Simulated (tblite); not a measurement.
Settings test, tblite on LaLuN₂

Simulated with tblite 0.8.0. This is a test of settings. The cell was built from a prototype and was relaxed with r2SCAN in plane waves (unnamed code). It may be hypothetical. All runs are without spin polarisation.

The symmetry is P4/mmm (No. 123, tetragonal); a = 3.576 Å, c = 5.054 Å in the conventional setting, 16.16 Å³ an atom. Around La lie 6 N at 2.53 Å; around N lie 2 La at 2.53 Å and 4 Lu at 2.53 Å; around Lu lie 6 N at 2.53 Å; around N lie 2 Lu at 2.53 Å and 4 La at 2.53 Å.

The base run uses GFN1-xTB on a cluster of 72 atoms.

```python
import json
from ase import Atoms
from ase.build import make_supercell
from ase.units import Bohr, GPa, Hartree
from tblite.interface import Calculator

atoms = Atoms(['La', 'N', 'Lu', 'N'],
              cell=[[3.57611138, 0.0, 0.0], [0.0, 3.57611138, 0.0], [0.0, 0.0, 5.05424139]],
              scaled_positions=[[0.0, 0.0, 0.0], [0.0, 0.0, 0.5], [0.5, 0.5, 0.5], [0.5, 0.5, 0.0]],
              pbc=True)
cluster = make_supercell(atoms, [[3, 0, 0], [0, 3, 0], [0, 0, 2]])
calc = Calculator('GFN1-xTB', cluster.numbers, cluster.positions / Bohr, lattice=cluster.cell[:] / Bohr, periodic=cluster.pbc)
calc.set('temperature', 0.02 / Hartree)
calc.set('max-iter', 150)
res = calc.singlepoint()
levels = res.get('orbital-energies') * Hartree
nv = round(res.get('orbital-occupations').sum() / 2)
cells = len(cluster) // len(atoms)
out = {'energy_per_cell': res.get('energy') * Hartree / cells, 'homo': levels[nv - 1], 'lumo': levels[nv],
       'stress': (-res.get('virial') * Hartree / cluster.get_volume() / GPa).tolist(), 'charges': res.get('charges')[:len(atoms)].tolist(), 'electrons': 2 * nv / cells}
json.dump(out, open('results.json', 'w'))
for key, value in out.items():
    print(key, value)
```

Command: `python run.py`. It took 11 s on 1 thread of Arm Neoverse V1, with other jobs on the host, peak memory 0.13 GiB.

It converged with no gap at the points read and a pressure of 6.11 GPa (positive in compression). xTB was fitted to molecules, so gaps, charges and pressures of solids can be far off.

Each further run moved one setting: accuracy (scale of the thresholds); method (Hamiltonian); mixer-damping (damping of the charge mixer); max-iter (limit on cycles); cluster (size of the cluster in conventional cells). Changes are from the base run, which isn't itself converged in every setting; energies of another Hamiltonian, functional, basis or charge aren't compared, and those at a high electronic temperature are mostly its entropy term.

| setting | how it ended | gap change (eV) | energy change (meV/atom) | pressure change (GPa) | time (s) |
| --- | --- | --- | --- | --- | --- |
| accuracy = 10.0 | converged | 0.00 | 0.0 | 0.00 | 9.2 |
| method = IPEA1-xTB | converged | 0.01 | – | -14.41 | 8.9 |
| mixer-damping = 0.7 | not converged | – | – | – | 11 |
| max-iter = 2 (poor on purpose) | not converged | – | – | – | 3.7 |
| cluster = 1x1x1 (poor on purpose) | not converged | – | – | – | 0.86 |

accuracy = 10.0 changes nothing that matters here. With mixer-damping = 0.7 the cycle ended unconverged. With max-iter = 2 the cycle ended unconverged. With cluster = 1x1x1 the cycle ended unconverged.

The end of the log, shortened, for mixer-damping = 0.7:

```
    142     -143.5909317166  -1.1466823E-05   8.3018118E-04
    143     -143.5909387436  -7.0270107E-06   6.0982246E-04
    144     -143.5909430685  -4.3249435E-06   4.2114390E-04
    145     -143.5909454979  -2.4293367E-06   2.6028703E-04
    146     -143.5909465248  -1.0268722E-06   1.4126267E-04
    147     -143.5909468152  -2.9039984E-07   7.9554583E-05
    148     -143.5909468532  -3.8090548E-08   6.4159068E-05
    149     -143.5909468876  -3.4339223E-08   5.0255251E-05
    150     -143.5909469175  -2.9917288E-08   3.3949393E-05
------------------------------------------------------------
 total:                                  10.593 sec
tblite.exceptions.TBLiteRuntimeError: SCF not converged in 150 cycles
```

The runs are scalar-relativistic, without spin-orbit coupling.
